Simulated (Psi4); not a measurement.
# SnH3OF (SMILES [OH][SnH2][F]) at CAM-B3LYP/def2-SVPD (core potential)

Aim: the energy change on altering one bond length of SnH3OF at CAM-B3LYP/def2-SVPD (core potential), from 2 runs. 

Program for the calculation: Psi4 1.11.

6 further runs of the same task are left out: 6 that didn't finish. Runs told in other sessions of the task aren't counted.

**1. The structure to begin with**

SnH3OF: 6 atoms, total charge 0, spin state singlet. As SMILES, `[OH][SnH2][F]`. Geometry: relaxed at PBE0-D4/def2-TZVP. This is one conformer, not always the lowest.

Bond lengths: O1–Sn2 1.948 Å, Sn2–F3 1.922 Å, O1–H4 0.960 Å, Sn2–H5 1.701 Å, Sn2–H6 1.692 Å. Angles: O1–Sn2–F3 105.3°, O1–Sn2–H5 111.8°, O1–Sn2–H6 106.0°, F3–Sn2–H5 104.3°, F3–Sn2–H6 107.5°, Sn2–O1–H4 114.0°, H5–Sn2–H6 120.8°.

**2. The energy at CAM-B3LYP/def2-SVPD (core potential)**

The input, fh3osn.json:

```json
{
  "schema_name": "qcschema_input",
  "schema_version": 1,
  "molecule": {
    "schema_name": "qcschema_molecule",
    "schema_version": 2,
    "symbols": ["O", "Sn", "F", "H", "H", "H"],
    "geometry": [-2.67282863, -0.6292788, -0.8031336, 0.57126421, 0.48358092, 0.5361153, 2.66281308, -2.48517883, 0.57088626, -2.58627917, -1.2957852, -2.48820239, 2.07132881, 2.48895828, -1.4779548, 0.03307021, 1.31657219, 3.57517286],
    "molecular_charge": 0,
    "molecular_multiplicity": 1,
    "fix_symmetry": "c1"
  },
  "driver": "energy",
  "model": {
    "method": "cam-b3lyp",
    "basis": "def2-SVPD"
  },
  "keywords": {
    "puream": true,
    "e_convergence": 1e-09,
    "d_convergence": 1e-08,
    "scf_type": "pk",
    "dft_radial_points": 99,
    "dft_spherical_points": 590
  }
}
```

On the command line:

```
$ psi4 --qcschema fh3osn.json -n 1 --memory 2200MB
```

stdout:

```text
[...]
    !!!  WARNING: ECP capability is in beta. Please check occupations closely.  !!!
[...]
  Running in c1 symmetry.
[...]
  Nuclear repulsion =  145.590402903638193
[...]
  Multiplicity = 1
[...]
  Nalpha       = 21
  Nbeta        = 21
[...]
    Number of basis functions: 102
[...]
   @RKS iter   1:  -390.70484686209210   -1.44565e+00   8.58658e-03 ADIIS/DIIS
[...]
   @RKS iter  11:  -391.00616511021013   -8.98126e-12   4.16375e-09 DIIS
[...]
    Orbital Energies [Eh]
    ---------------------
    Doubly Occupied:
       1A    -24.726412     2A    -19.221677     3A     -5.222021
       4A     -3.566968     5A     -3.565032     6A     -3.562650
       7A     -1.215928     8A     -1.160513     9A     -1.144953
      10A     -1.142773    11A     -1.141621    12A     -1.119014
      13A     -1.036492    14A     -0.630007    15A     -0.538955
      16A     -0.478333    17A     -0.475189    18A     -0.459575
      19A     -0.422505    20A     -0.407980    21A     -0.387799
[...]
  @RKS Final Energy:  -391.00616511021013
   => Energetics <=
    Nuclear Repulsion Energy =            145.5904029036381928
    One-Electron Energy =                -911.1017124955424151
    Two-Electron Energy =                 402.4090304523813302
    DFT Exchange-Correlation Energy =     -27.9038859706871953
    Empirical Dispersion Energy =           0.0000000000000000
    VV10 Nonlocal Energy =                  0.0000000000000000
    Total Energy =                       -391.0061651102101337
[...]
 Multipole Moments:
 ------------------------------------------------------------------------------------
     Multipole            Electronic (a.u.)      Nuclear  (a.u.)        Total (a.u.)
 ------------------------------------------------------------------------------------
 L = 1.  Multiply by 2.5417464519 to convert [e a0] to [Debye]
 Dipole X            :          5.5194602           -5.5037723            0.0156880
 Dipole Y            :         16.0989987          -15.1119238            0.9870748
 Dipole Z            :          6.1104126           -6.3430160           -0.2326034
 Magnitude           :                                                    1.0142323
[...]
```

The result, in JSON:

```text
{
 "driver": "energy",
 "model": {
  "method": "cam-b3lyp",
  "basis": "def2-SVPD"
 },
 "success": true,
 "return_result": -391.00616511021013,
 "properties": {
  "calcinfo_nbasis": 102,
  "calcinfo_nmo": 102,
  "calcinfo_nalpha": 21,
  "calcinfo_nbeta": 21,
  "calcinfo_natom": 6,
  "nuclear_repulsion_energy": 145.5904029036382,
  "return_energy": -391.00616511021013,
  "scf_one_electron_energy": -911.1017124955424,
  "scf_two_electron_energy": 402.40903045238133,
  "scf_xc_energy": -27.903885970687195,
  "scf_dipole_moment": [0.015687955330557557, 0.9870748402875495, -0.23260339422196186],
  "scf_total_energy": -391.00616511021013,
  "scf_iterations": 11
 }
}
```

Run time: 17 s. Hardware: 1 thread of Intel Xeon 6975P-C (Granite Rapids), shared host; peak memory 0.96 GiB.

**3. The distorted shape: energy and gradient at CAM-B3LYP/def2-SVPD (core potential)**

The input, job.json:

```json
{
 "schema_name": "qcschema_input",
 "schema_version": 1,
 "molecule": {
  "schema_name": "qcschema_molecule",
  "schema_version": 2,
  "symbols": ["O", "Sn", "F", "H", "H", "H"],
  "geometry": [-2.24227154, -1.2956756, -3.23439287, 1.0018213, -0.18281588, -1.89514397, 3.09337017, -3.15157563, -1.86037301, -2.15572208, -1.962182, -4.91946166, 2.5018859, 1.82256148, -3.90921407, 0.03307021, 1.31657219, 3.57517286],
  "molecular_charge": 0,
  "molecular_multiplicity": 1,
  "fix_symmetry": "c1"
 },
 "driver": "gradient",
 "model": {
  "method": "cam-b3lyp",
  "basis": "def2-SVPD"
 },
 "keywords": {
  "reference": "rks",
  "puream": true,
  "e_convergence": 1e-09,
  "d_convergence": 1e-08,
  "scf_type": "pk",
  "dft_radial_points": 99,
  "dft_spherical_points": 590
 }
}
```

On the command line:

```
$ psi4 --qcschema job.json -n 1 --memory 2200MB
```

stdout:

```text
[...]
    !!!  WARNING: ECP capability is in beta. Please check occupations closely.  !!!
[...]
  Running in c1 symmetry.
[...]
  Nuclear repulsion =  141.578661600997748
[...]
  Multiplicity = 1
[...]
  Nalpha       = 21
  Nbeta        = 21
[...]
    Number of basis functions: 102
[...]
   @RKS iter   1:  -390.27866434501226   -1.19927e+00   9.76542e-03 ADIIS/DIIS
[...]
   @RKS iter  13:  -390.88027644810285   -1.34150e-11   7.14660e-09 DIIS
[...]
    Orbital Energies [Eh]
    ---------------------
    Doubly Occupied:
       1A    -24.743820     2A    -19.235781     3A     -5.245491
       4A     -3.589635     5A     -3.588391     6A     -3.586235
       7A     -1.233438     8A     -1.180959     9A     -1.166538
      10A     -1.164542    11A     -1.163939    12A     -1.138124
      13A     -1.050938    14A     -0.628923    15A     -0.551691
      16A     -0.493327    17A     -0.481160    18A     -0.469093
      19A     -0.424172    20A     -0.405516    21A     -0.321653
[...]
  @RKS Final Energy:  -390.88027644810285
   => Energetics <=
    Nuclear Repulsion Energy =            141.5786616009977479
    One-Electron Energy =                -902.4181154424103397
    Two-Electron Energy =                 397.7590525704127344
    DFT Exchange-Correlation Energy =     -27.7998751771030150
    Empirical Dispersion Energy =           0.0000000000000000
    VV10 Nonlocal Energy =                  0.0000000000000000
    Total Energy =                       -390.8802764481028476
[...]
 Multipole Moments:
 ------------------------------------------------------------------------------------
     Multipole            Electronic (a.u.)      Nuclear  (a.u.)        Total (a.u.)
 ------------------------------------------------------------------------------------
 L = 1.  Multiply by 2.5417464519 to convert [e a0] to [Debye]
 Dipole X            :          5.9255962           -5.8189227            0.1066735
 Dipole Y            :         15.4179451          -14.6241482            0.7937969
 Dipole Z            :          3.7368466           -4.5634321           -0.8265855
 Magnitude           :                                                    1.1509719
[...]
  -Total Gradient:
     Atom            X                  Y                   Z
    ------   -----------------  -----------------  -----------------
       1        0.009934265231     0.000649170859    -0.001299535650
       2        0.005692219433    -0.020479969084    -0.044184470229
       3       -0.007095900465     0.010246840231    -0.000914802583
       4        0.001197621693     0.003245338070     0.004940083794
       5       -0.002126952596    -0.004392039895    -0.000461776570
       6       -0.007623808523     0.010751683474     0.041938423463
[...]
```

The result, in JSON:

```text
{
 "driver": "gradient",
 "model": {
  "method": "cam-b3lyp",
  "basis": "def2-SVPD"
 },
 "success": true,
 "return_result": [0.009934265230658032, 0.000649170859368664, -0.0012995356499509725, 0.005692219433281156, -0.020479969084312537, -0.04418447022948796, -0.007095900465251475, 0.010246840230963825, -0.0009148025834535317, 0.0011976216930138783, 0.0032453380700605827, 0.004940083794009842, -0.0021269525955782895, -0.004392039895191824, -0.0004617765696574849, -0.007623808523187147, 0.010751683473950507, 0.04193842346273264],
 "properties": {
  "calcinfo_nbasis": 102,
  "calcinfo_nmo": 102,
  "calcinfo_nalpha": 21,
  "calcinfo_nbeta": 21,
  "calcinfo_natom": 6,
  "nuclear_repulsion_energy": 141.57866160099775,
  "return_energy": -390.88027644810285,
  "return_gradient": [0.009934265230658032, 0.000649170859368664, -0.0012995356499509725, 0.005692219433281156, -0.020479969084312537, -0.04418447022948796, -0.007095900465251475, 0.010246840230963825, -0.0009148025834535317, 0.0011976216930138783, 0.0032453380700605827, 0.004940083794009842, -0.0021269525955782895, -0.004392039895191824, -0.0004617765696574849, -0.007623808523187147, 0.010751683473950507, 0.04193842346273264],
  "scf_one_electron_energy": -902.4181154424103,
  "scf_two_electron_energy": 397.75905257041273,
  "scf_xc_energy": -27.799875177103015,
  "scf_dipole_moment": [0.10667349432475692, 0.7937969006111878, -0.8265855280779908],
  "scf_total_energy": -390.88027644810285,
  "scf_total_gradient": [0.009934265230658032, 0.000649170859368664, -0.0012995356499509725, 0.005692219433281156, -0.020479969084312537, -0.04418447022948796, -0.007095900465251475, 0.010246840230963825, -0.0009148025834535317, 0.0011976216930138783, 0.0032453380700605827, 0.004940083794009842, -0.0021269525955782895, -0.004392039895191824, -0.0004617765696574849, -0.007623808523187147, 0.010751683473950507, 0.04193842346273264],
  "scf_iterations": 13
 }
}
```

Run time: 25 s. Hardware: 1 thread of Intel Xeon 6975P-C (Granite Rapids), shared host; peak memory 0.94 GiB.

**4. What came out**

At CAM-B3LYP/def2-SVPD (core potential):

| quantity | value |
| --- | --- |
| first shape: total energy | -391.00617 Eh |
| first shape: dipole moment | 2.58 D |
| first shape: HOMO energy | -10.55 eV |
| first shape: LUMO energy | 0.18 eV |
| first shape: HOMO–LUMO gap | 10.74 eV |
| distorted shape: total energy | -390.88028 Eh |
| distorted shape: dipole moment | 2.93 D |
| distorted shape: HOMO energy | -8.75 eV |
| distorted shape: LUMO energy | -3.33 eV |
| distorted shape: HOMO–LUMO gap | 5.42 eV |
| distorted shape: largest force on an atom | 2.521 eV/Å |
| energy change with the Sn2–H6 bond stretched from 1.692 to 3.045 Å | 3.426 eV |

In words: With the Sn2–H6 bond stretched from 1.692 to 3.045 Å the energy rises by 3.43 eV (331 kJ/mol). The first shape isn't relaxed at this level, so the change isn't measured from a minimum. A restricted reference can't describe the breaking bond well at this length.
